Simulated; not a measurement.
# SiC5: one candidate of a structure search, part 3 of 4

The task: take a trial cell of SiC5 to zero force and stress.

DFT PBE, scalar-relativistic, plane waves, PAW.

## (5) Another rough relaxation

The end of the coarse run is made exact in the group found at a tolerance of 0.06 Å and reduced to its primitive cell.

File input.yaml:

```yaml
crystal:
  lattice:
    - [2.1215738629, -3.4995949157, 0.0]
    - [2.1215738629, 3.4995949157, 0.0]
    - [0.0, 0.0, 3.2466090249]
  atoms:
    - { symbol: Si, position: [0.5, 0.5, 0.0] }
    - { symbol: C, position: [0.7939105648, 0.2060894352, 0.0] }
    - { symbol: C, position: [0.5, 0.5, 0.5] }
    - { symbol: C, position: [0.2060894352, 0.7939105648, 0.0] }
    - { symbol: C, position: [0.8972288926, 0.1027711074, 0.5] }
    - { symbol: C, position: [0.1027711074, 0.8972288926, 0.5] }
basis:
  ecutwfc: 420
kpoints:
  mp_grid: { grid: [6, 6, 6] }
hamiltonian:
  xc: pbe
scf:
  occupations: { method: gaussian, width: 0.1 }
  lower_state_search: "off"
output:
  forces: true
  stress: true
  eigenvalues: true
relax:
  adjacent_minimum: "off"
  f_tol: 0.04
  max_steps: 70
  cell: { stress_tol: 0.4 }
```

Launch:

```bash
$ dft run input.yaml --threads 1 --pin off --max-ram 2560MiB --backend cpu --events-out ev --progress --plain --runs-dir out
```

The program printed:

```text
Warning: RAYON_NUM_THREADS=1 ignored (pool sized by the plan → 1); use --threads N
Engine: dft, x86_64-unknown-linux-gnu
Pseudopotentials: kind: paw
Pseudopotential: Si, paw, valence charge 4, recommended cutoff 420 eV (normal), Si.paw
Pseudopotential: C, paw, valence charge 4, recommended cutoff 420 eV (normal), C.paw
Functional definition: PBE
  parameter kappa = 0.804
  parameter beta = 0.06672455060314922
  exchange = pbe_x(kappa = kappa, mu = beta*pi^2/3)
  correlation = pbe_c(beta = beta)
Crystal: 6 atoms, lattice volume = 48.210 Å³
Basis set: ecut = 420 eV, 939 PW (Γ), exchange–correlation on 60×60×48 points (8 copies of the dense FFT grid, shifted against one another)
Bands: 18, of which v1, the nominal top of the filled ones, is band 12 counted from 1 (11 counted from 0)
Symmetry: 8 space group operations
Space group: Cmmm (ITA 65), of the structure as read, at distance tolerance 3.6e-5 Å
k-points: 52 of 216
Non-local potential: Si, projectors of the file, l = 0: 2, l = 1: 2, l = 2: 2
Non-local potential: C, projectors of the file, l = 0: 2, l = 1: 2, l = 2: 1
PAW form: soft (Blöchl's): semilocal exchange-correlation on the pseudo side does not see the compensation charge
PAW one-centre angular grid: Si, 110 points (default); XC on 64 Gauss nodes
PAW one-centre angular grid: C, 110 points (default); XC on 64 Gauss nodes
Initial density: superposition of atomic densities (neutral atoms: chi_scale 0, normalization atom), corrected by the library's trained network
Initial wavefunctions: pseudopotential atomic-orbital guess
Functional: x = pbe(κ = 0.804, μ = 0.2195149727645171), c = pbe(β = 0.06672455060314922)
SCF iter   1: F=—  HF=-1876.721909 eV  |F-HF|=—  |Δ(HF+E_count)|=         —  Δρ=1.58e-2  dr2=1.59e-1  ethr=1.77e-3  ⟨swp⟩=5.8  Hψ=5253  notcnv=0
preconditioner: auto → none  [metal: Δε(μ)=0.020 eV  Ē_g=10.943 eV  σ=0.100 eV  W_gap=0.11  n_scr=8 (ndim 8)  ℏωp=26.2 eV  f_vac=0.000  D(μ)=1.45/eV (n_scr^D=8)  sad-step TF]
SCF iter   2: F=—  HF=-1876.701005 eV  |F-HF|=—  |Δ(HF+E_count)|=   2.09e-2  Δρ=1.06e-2  dr2=9.26e-2  ethr=6.62e-4  ⟨swp⟩=1.0  Hψ=1352  notcnv=0
SCF iter   3: F=—  HF=-1876.677557 eV  |F-HF|=—  |Δ(HF+E_count)|=   2.34e-2  Δρ=1.63e-3  dr2=6.51e-4  ethr=3.86e-4  ⟨swp⟩=2.3  Hψ=1498  notcnv=0
SCF iter   4: F=—  HF=-1876.677538 eV  |F-HF|=—  |Δ(HF+E_count)|=   1.93e-5  Δρ=3.95e-4  dr2=5.89e-5  ethr=2.71e-6  ⟨swp⟩=2.1  Hψ=1534  notcnv=0  defer=12
SCF iter   5: F=—  HF=-1876.677600 eV  |F-HF|=—  |Δ(HF+E_count)|=   6.15e-5  Δρ=1.10e-4  dr2=5.75e-6  ethr=2.46e-7  ⟨swp⟩=2.0  Hψ=1440  notcnv=0  defer=41
SCF iter   6: F=-1876.677599 eV  HF=-1876.677599 eV  |F-HF|=6.88e-8  |Δ(HF+E_count)|=   5.17e-7  Δρ=2.23e-5  dr2=8.31e-8  ethr=4.17e-10  ⟨swp⟩=7.4  Hψ=5070  notcnv=0
SCF 1 converged in 6 iterations: F = -1876.677599 eV  dr2 = 8.31e-8
relax step   1: F+E_penalty+E_count = -1876.67759914 eV  Δ(F+E_penalty+E_count) = +0.000e0 eV  max|allowed force component| = 1.254e-1 eV/Å  Δτ_max = 0.0000 Å  P = +0.831 GPa  Ω = 48.210 Å³  (6 SCF iters, dr2 threshold 1.00e-7 eV, accepted)
Crystal: 6 atoms, lattice volume = 47.950 Å³
Initial density: handed on by an earlier stage of this run
Initial wavefunctions: those handed on with the density
iter 1 solved again at ethr=6.40e-6 eV; its pass at ethr=3.10e-3 eV (dr2=1.54e-3 eV) is discarded
SCF iter   1: F=—  HF=-1876.690959 eV  |F-HF|=—  |Δ(HF+E_count)|=         —  Δρ=1.72e-3  dr2=1.67e-3  ethr=6.40e-6  ⟨swp⟩=2.2  Hψ=6055  notcnv=0
preconditioner: auto → none  [metal: Δε(μ)=0.016 eV  Ē_g=10.925 eV  σ=0.100 eV  W_gap=0.09  n_scr=8 (ndim 8)  ℏωp=26.3 eV  f_vac=0.000  D(μ)=1.36/eV (n_scr^D=8)]
SCF iter   2: F=—  HF=-1876.690688 eV  |F-HF|=—  |Δ(HF+E_count)|=   2.71e-4  Δρ=5.49e-4  dr2=1.38e-4  ethr=6.40e-6  ⟨swp⟩=1.8  Hψ=1214  notcnv=0
SCF iter   3: F=—  HF=-1876.690748 eV  |F-HF|=—  |Δ(HF+E_count)|=   5.99e-5  Δρ=1.43e-4  dr2=7.19e-6  ethr=5.76e-7  ⟨swp⟩=2.3  Hψ=1320  notcnv=0
iter 4 did not close the SCF: its close was put off for the readings that it lacked (scf_convergence_deferred on its scf_iter line)
SCF iter   4: F=-1876.690749 eV  HF=-1876.690749 eV  |F-HF|=5.70e-8  |Δ(HF+E_count)|=   5.86e-7  Δρ=3.24e-5  dr2=2.44e-7  ethr=2.99e-8  ⟨swp⟩=2.5  Hψ=1502  notcnv=0
iter 5 did not close the SCF: its close was put off for the readings that it lacked (scf_convergence_deferred on its scf_iter line)
SCF iter   5: F=-1876.690749 eV  HF=-1876.690749 eV  |F-HF|=2.87e-9  |Δ(HF+E_count)|=   1.02e-7  Δρ=5.20e-6  dr2=5.00e-9  ethr=1.02e-9  ⟨swp⟩=2.3  Hψ=1583  notcnv=0
SCF iter   6: F=-1876.690749 eV  HF=-1876.690749 eV  |F-HF|=4.55e-11  |Δ(HF+E_count)|=   3.80e-9  Δρ=5.41e-7  dr2=5.74e-11  ethr=2.08e-11  ⟨swp⟩=1.0  Hψ=2729  notcnv=0
SCF 2 converged in 6 iterations: F = -1876.690749 eV  dr2 = 5.74e-11
relax step   2: F+E_penalty+E_count = -1876.69074872 eV  Δ(F+E_penalty+E_count) = -1.315e-2 eV  max|allowed force component| = 8.112e-2 eV/Å  Δτ_max = 0.0027 Å  P = +0.610 GPa  Ω = 47.950 Å³  energy of the carried Pulay correction = +8.453e-4 eV  (6 SCF iters, dr2 threshold 6.00e-7 eV, accepted)
Crystal: 6 atoms, lattice volume = 46.066 Å³
Basis set: ecut = 420 eV, 911 PW (Γ), exchange–correlation on 60×60×48 points (8 copies of the dense FFT grid, shifted against one another)
iter 1 solved again at ethr=7.85e-4 eV; its pass at ethr=3.10e-3 eV (dr2=1.88e-1 eV) is discarded
SCF iter   1: F=—  HF=-1876.711208 eV  |F-HF|=—  |Δ(HF+E_count)|=         —  Δρ=1.67e-2  dr2=1.88e-1  ethr=7.85e-4  ⟨swp⟩=1.0  Hψ=6820  notcnv=0
preconditioner: auto → none  [metal: Δε(μ)=0.024 eV  Ē_g=11.103 eV  σ=0.100 eV  W_gap=0.14  n_scr=8 (ndim 8)  ℏωp=26.8 eV  f_vac=0.000  D(μ)=1.35/eV (n_scr^D=8)]
SCF iter   2: F=—  HF=-1876.677605 eV  |F-HF|=—  |Δ(HF+E_count)|=   3.36e-2  Δρ=5.38e-3  dr2=1.78e-2  ethr=7.82e-4  ⟨swp⟩=2.3  Hψ=1240  notcnv=0
SCF iter   3: F=—  HF=-1876.674425 eV  |F-HF|=—  |Δ(HF+E_count)|=   3.18e-3  Δρ=1.19e-3  dr2=6.12e-4  ethr=7.40e-5  ⟨swp⟩=1.9  Hψ=1149  notcnv=0
SCF iter   4: F=—  HF=-1876.674376 eV  |F-HF|=—  |Δ(HF+E_count)|=   4.92e-5  Δρ=2.70e-4  dr2=2.40e-5  ethr=2.55e-6  ⟨swp⟩=2.4  Hψ=1486  notcnv=0
SCF iter   5: F=—  HF=-1876.674478 eV  |F-HF|=—  |Δ(HF+E_count)|=   1.03e-4  Δρ=6.35e-5  dr2=7.39e-7  ethr=1.00e-7  ⟨swp⟩=2.5  Hψ=1551  notcnv=0
SCF iter   6: F=-1876.674479 eV  HF=-1876.674479 eV  |F-HF|=8.09e-10  |Δ(HF+E_count)|=   4.92e-7  Δρ=1.09e-5  dr2=3.43e-8  ethr=2.50e-9  ⟨swp⟩=5.5  Hψ=4218  notcnv=0
SCF 3 converged in 6 iterations: F = -1876.674479 eV  dr2 = 3.43e-8
relax step   3: F+E_penalty+E_count = -1876.67447898 eV  Δ(F+E_penalty+E_count) = +1.627e-2 eV  max|allowed force component| = 2.125e-1 eV/Å  Δτ_max = 0.0143 Å  P = +0.643 GPa  Ω = 46.066 Å³  energy of the carried Pulay correction = +7.114e-3 eV  (6 SCF iters, dr2 threshold 6.00e-7 eV, rejected (line search))
[... 12 lines left out ...]
relax step   4: F+E_penalty+E_count = -1876.71513442 eV  Δ(F+E_penalty+E_count) = -2.439e-2 eV  max|allowed force component| = 1.200e-1 eV/Å  Δτ_max = 0.0124 Å  P = -0.815 GPa  Ω = 47.284 Å³  energy of the carried Pulay correction = +3.032e-3 eV  (7 SCF iters, accepted)
[... 12 lines left out ...]
relax step   5: F+E_penalty+E_count = -1876.71617344 eV  Δ(F+E_penalty+E_count) = -1.039e-3 eV  max|allowed force component| = 5.698e-2 eV/Å  Δτ_max = 0.0024 Å  P = +0.587 GPa  Ω = 47.146 Å³  energy of the carried Pulay correction = +3.491e-3 eV  (6 SCF iters, dr2 threshold 6.00e-7 eV, accepted)
[... 13 lines left out ...]
relax step   6: F+E_penalty+E_count = -1876.71591270 eV  Δ(F+E_penalty+E_count) = +2.607e-4 eV  max|allowed force component| = 1.948e-2 eV/Å  Δτ_max = 0.0026 Å  P = -0.128 GPa  Ω = 47.316 Å³  energy of the carried Pulay correction = +2.927e-3 eV  (6 SCF iters, dr2 threshold 6.00e-7 eV, accepted)
[... 13 lines left out ...]
relax step   7: F+E_penalty+E_count = -1876.71380560 eV  Δ(F+E_penalty+E_count) = +2.107e-3 eV  max|allowed force component| = 1.948e-2 eV/Å  Δτ_max = 0.0000 Å  P = -0.218 GPa  Ω = 47.316 Å³  stress off target by 4.23e-1 GPa  SCF on the basis re-selected at this cell (its energy is not comparable with the rows above)  (6 SCF iters)
[... 14 lines left out ...]
relax step   8: F+E_penalty+E_count = -1876.71440961 eV  Δ(F+E_penalty+E_count) = -6.040e-4 eV  max|allowed force component| = 5.059e-3 eV/Å  Δτ_max = 0.0018 Å  P = +0.038 GPa  Ω = 47.172 Å³  energy of the carried Pulay correction = +4.813e-4 eV  (6 SCF iters, dr2 threshold 4.47e-7 eV, accepted)
iter 1 solved again at ethr=6.40e-7 eV; its pass at ethr=3.10e-3 eV (dr2=1.54e-4 eV) is discarded
SCF iter   1: F=—  HF=-1876.713716 eV  |F-HF|=—  |Δ(HF+E_count)|=         —  Δρ=2.39e-5  dr2=4.63e-8  ethr=6.40e-7  ⟨swp⟩=3.0  Hψ=7218  notcnv=0
eigensolver tolerance schedule: the retry pair's looser diagonalisation over-reported the residual by 3318.24 of it (diagonalisation noise at 2.17 of the residual, at the tolerance the schedule requests for it); recorded, not acted on — ethr = c·dr2/N_el stays at c = 1.0e-1
preconditioner: auto → none  [metal: Δε(μ)=0.061 eV  Ē_g=10.967 eV  σ=0.100 eV  W_gap=0.32  n_scr=8 (ndim 8)  ℏωp=26.5 eV  f_vac=0.000  D(μ)=0.95/eV (n_scr^D=8)]
SCF iter   2: F=—  HF=-1876.713881 eV  |F-HF|=—  |Δ(HF+E_count)|=   1.65e-4  Δρ=1.19e-5  dr2=1.01e-8  ethr=1.93e-10  ⟨swp⟩=3.0  Hψ=1880  notcnv=0
iter 3 did not close the SCF: its close was put off for the readings that it lacked (scf_convergence_deferred on its scf_iter line)
SCF iter   3: F=-1876.713881 eV  HF=-1876.713881 eV  |F-HF|=7.14e-9  |Δ(HF+E_count)|=   2.95e-8  Δρ=5.13e-6  dr2=1.45e-9  ethr=4.22e-11  ⟨swp⟩=2.5  Hψ=1590  notcnv=0
iter 4 did not close the SCF: its close was put off for the readings that it lacked (scf_convergence_deferred on its scf_iter line)
SCF iter   4: F=-1876.713881 eV  HF=-1876.713881 eV  |F-HF|=2.14e-11  |Δ(HF+E_count)|=   7.40e-9  Δρ=3.57e-7  dr2=4.96e-11  ethr=6.05e-12  ⟨swp⟩=2.0  Hψ=1561  notcnv=0
iter 5 did not close the SCF: its close was put off for the readings that it lacked (scf_convergence_deferred on its scf_iter line)
SCF iter   5: F=-1876.713881 eV  HF=-1876.713881 eV  |F-HF|=4.32e-12  |Δ(HF+E_count)|=  3.41e-12  Δρ=1.44e-7  dr2=8.86e-12  ethr=1.00e-12  ⟨swp⟩=1.0  Hψ=937  notcnv=0
SCF iter   6: F=-1876.713881 eV  HF=-1876.713881 eV  |F-HF|=6.82e-13  |Δ(HF+E_count)|=  1.82e-12  Δρ=3.98e-8  dr2=4.52e-13  ethr=1.00e-12  ⟨swp⟩=2.1  Hψ=2324  notcnv=0
SCF 9 converged in 6 iterations: F = -1876.713881 eV  dr2 = 4.52e-13
relax step   9: F+E_penalty+E_count = -1876.71388101 eV  Δ(F+E_penalty+E_count) = +5.286e-4 eV  max|allowed force component| = 5.246e-3 eV/Å  Δτ_max = 0.0000 Å  P = +0.028 GPa  Ω = 47.172 Å³  stress off target by 2.15e-1 GPa  SCF on the basis re-selected at this cell (its energy is not comparable with the rows above)  (6 SCF iters)
basis re-selected at this cell: Δ(F+E_penalty+E_count) = +5.286e-4 eV, ΔP = -0.009 GPa vs the last step (what re-selecting the basis moved, of the pressure what is left beyond the Pulay correction that the steps carried, after the strain that the cell walked since its last selection, with what the two solves' SCF thresholds leave and, on support functions, any second-order correction that the steps lacked; it is no measure of the basis error at this ecutwfc). This SCF's stress stands 2.15e-1 GPa from its target on what of the cell is left free (relax.cell.stress_tol is 4.00e-1 GPa) and its largest allowed force component is 5.25e-3 eV/Å (relax.f_tol is 4.00e-2 eV/Å): within both
SCF converged after 6 iterations
Free energy (F): -1876.713881 eV
Harris-Foulkes:  -1876.713881 eV  (|F-HF|=6.82e-13)
Internal energy: -1876.709146 eV  (E = F + TS)
E sigma→0 (E₀):  -1876.711514 eV
Entropy (-TS):   -0.004735 eV (-0.789 meV/atom)
Fermi energy:    10.798422 eV
--- Per-component energies (eV) ---
  E_band       = 80.583257
  E_kinetic    = 471.375875
  E_local      = -333.006378  (includes V_loc(G=0)·N_el)
  E_nonlocal   = 161.977844
  E_hartree    = 75.815740
  E_xc         = -292.641762
  E_vxc        = -340.969170  (∫ρ·V_xc dr)
  E_paw        = -1004.756957  (= ΣΔE_a)
  E_vpaw       = -30.426432  (= ΣTr[D̂ρ^β])
  E_aug_tail   = 0.000032  (compensation charges beyond the density's cutoff)
  E_ewald      = -955.473540
  E_smearing   = -0.004735  (= −TS)
  E_closure    = -0.000000  (closes the sum)
  Σ components = -1876.713881   (vs F -1876.713881, Δ=0.00e0)
--- Forces (eV/Å), atoms counted from 1 ---
  atom   1  Si     0.00000000     0.00000000     0.00000000
  atom   2  C      0.00000000     0.00299099     0.00000000
  atom   3  C     -0.00000000     0.00000000     0.00000000
  atom   4  C      0.00000000    -0.00299099     0.00000000
  atom   5  C      0.00000000    -0.00524639     0.00000000
  atom   6  C      0.00000000     0.00524639     0.00000000
  max |Σ_I F_I| component: 8.67e-19 eV/Å
--- Stress (GPa, compression-positive) ---
        0.065484       0.000000       0.000000
        0.000000       0.214696       0.000000
        0.000000       0.000000      -0.195243
  P = ⅓ Tr σ = 0.0283 GPa (0.283 kbar)
--- Band table (eV; the first three rows and the last of 52) ---
  k-point 0: bands = ["-7.8019", "-0.6220", "0.2351", "0.6388", "2.6359", "3.2776", "4.4166", "4.8554", "6.9699", "7.7395", "8.0490", "9.8342", "12.1863", "12.9253", "13.9090", "14.3528", "15.0261", "15.8825"]
  k-point 1: bands = ["-7.5052", "-1.1453", "0.2017", "0.4952", "2.9311", "3.5090", "4.6736", "5.0940", "6.1471", "6.4391", "8.5053", "10.3777", "11.7486", "12.9203", "13.0483", "13.8658", "15.1852", "15.9935"]
  k-point 2: bands = ["-6.6459", "-3.0315", "0.5929", "1.2691", "3.5902", "4.0781", "4.2636", "4.7180", "5.6007", "5.6884", "7.3653", "9.7393", "10.8106", "11.4541", "13.4313", "15.6127", "16.7487", "17.1605"]
  k-point 51: bands = ["-4.8573", "-2.3623", "-1.2758", "-0.3318", "0.3526", "1.3137", "3.6896", "4.7590", "6.5087", "9.0328", "9.8488", "11.0197", "13.5606", "15.2080", "15.5296", "15.5655", "15.6087", "17.0670"]
--- Relaxed structure (7 steps of the walk, 6 accepted, 2 SCFs on fresh bases) ---
  F+E_penalty+E_count = -1876.71388101 eV   max|allowed force component| = 5.246e-3 eV/Å   (the final SCF, on the basis selected at the relaxed cell)
  cell:  # Å, volume = 47.1716 Å³
    - [2.073027669318258, -3.442855190749028, 0.0]
    - [2.073027669318258, 3.442855190749028, 0.0]
    - [0.0, 0.0, 3.3046568387100876]
  atoms:
    - { symbol: Si, position: [0.5, 0.5, 0.0] }
    - { symbol: C, position: [0.794617489814774, 0.20538251018522596, 0.0] }
    - { symbol: C, position: [0.5, 0.5, 0.5] }
    - { symbol: C, position: [0.20538251018522596, 0.794617489814774, 0.0] }
    - { symbol: C, position: [0.8952385527277462, 0.10476144727225384, 0.5] }
    - { symbol: C, position: [0.10476144727225384, 0.8952385527277462, 0.5] }
```

Run time: 52 s. Hardware: 1 thread of Intel Xeon at 2.50GHz (Skylake/Cascade Lake), shared host; peak memory 0.37 GiB.

Relaxation path:

```
step  E - E(step 1) (eV/cell)  largest force component (eV/Å)  pressure (GPa)  volume (Å³)
   1                   0.0000                          0.1254            0.83        48.21
   2                  -0.0131                          0.0811            0.61        47.95
   3                   0.0031                          0.2125            0.64        46.07
   4                  -0.0375                          0.1200           -0.82        47.28
   5                  -0.0386                          0.0570            0.59        47.15
   6                  -0.0383                          0.0195           -0.13        47.32
   7                  -0.0362                          0.0195           -0.22        47.32
   8                  -0.0368                          0.0051            0.04        47.17
   9                  -0.0363                          0.0052            0.03        47.17
```

Step 1 is the start. Steps 7, 9 each repeat the geometry before them on a plane-wave basis chosen anew, so the energy can jump there without any move. Step 3 was tried and not accepted.

Lengths and angles in the start's conventional setting:

|  | before | after | change |
| --- | --- | --- | --- |
| a (Å) | 4.243 | 4.146 | -2.3 % |
| b (Å) | 6.999 | 6.886 | -1.6 % |
| c (Å) | 3.247 | 3.305 | +1.8 % |
| volume (Å³/atom) | 8.03 | 7.86 | -2.2 % |
| shortest distance (Å) | 1.439 | 1.443 | +0.3 % |
| space group (0.01 Å) | Cmmm | Cmmm | same |

The run keeps the 8 symmetry operations of the start, so it could not have lowered the symmetry.

## (6) Spin check on a coarse mesh

File input.yaml:

```yaml
crystal:
  lattice:
    - [2.0730276693, -3.4428551907, 0.0]
    - [2.0730276693, 3.4428551907, 0.0]
    - [0.0, 0.0, 3.3046568387]
  atoms:
    - { symbol: Si, position: [0.5, 0.5, 0.0] }
    - { symbol: C, position: [0.7946174898, 0.2053825102, 0.0], spin: 1.0 }
    - { symbol: C, position: [0.5, 0.5, 0.5], spin: 1.0 }
    - { symbol: C, position: [0.2053825102, 0.7946174898, 0.0], spin: 1.0 }
    - { symbol: C, position: [0.8952385527, 0.1047614473, 0.5], spin: 1.0 }
    - { symbol: C, position: [0.1047614473, 0.8952385527, 0.5], spin: 1.0 }
basis:
  ecutwfc: 420
kpoints:
  mp_grid: { grid: [6, 6, 6] }
hamiltonian:
  xc: pbe
scf:
  occupations: { method: gaussian, width: 0.1 }
  lower_state_search: "off"
output:
  forces: true
  stress: true
  eigenvalues: true
  populations: true
magnetization:
  spin_polarized: true
```

Launch:

```bash
$ dft run input.yaml --threads 1 --pin off --max-ram 2560MiB --backend cpu --events-out ev --progress --plain --runs-dir out
```

The program printed, shortened:

```text
[...]
SCF converged after 19 iterations
Magnetization: 0.0000 μB (12.0000 up, 12.0000 down)
Absolute magnetization: 0.0000 μB (∫|ρ↑−ρ↓|, with the PAW one-centre terms)
Spin contamination: 0.0000 ħ² per cell (⟨S²⟩ above its minimum at these occupations)
[...]
--- Löwdin populations: 6 sites ---
  site symbol       q [e]    m [muB]
     0     Si      2.7482     0.0000
     1      C      4.2347    -0.0000
     2      C      4.6033     0.0000
     3      C      4.2347    -0.0000
     4      C      3.9850     0.0000
     5      C      3.9850     0.0000
  spilling = 0.008716 (of n_electrons = 24.000000)
```

Wall time 24 s (1 thread of Intel Xeon at 2.50GHz (Skylake/Cascade Lake), shared host); peak memory 0.38 GiB.

Per atom:

| atom | Löwdin electrons |
| --- | --- |
| Si1 | 2.75 |
| C2 | 4.23 |
| C3 | 4.60 |
| C4 | 4.23 |
| C5 | 3.99 |
| C6 | 3.99 |

The Löwdin counts miss 0.21 of the 24 electrons, which the atomic orbitals do not span, so they are no charges.

The same cell is solved with trial moments on C. The largest site moment that stays is 0.00 μB and the cell's total 0.00 μB. The workflow keeps spin only above 0.25 μB on a site, so the next run goes without spin.

(Part 3 of 4 ends here.)
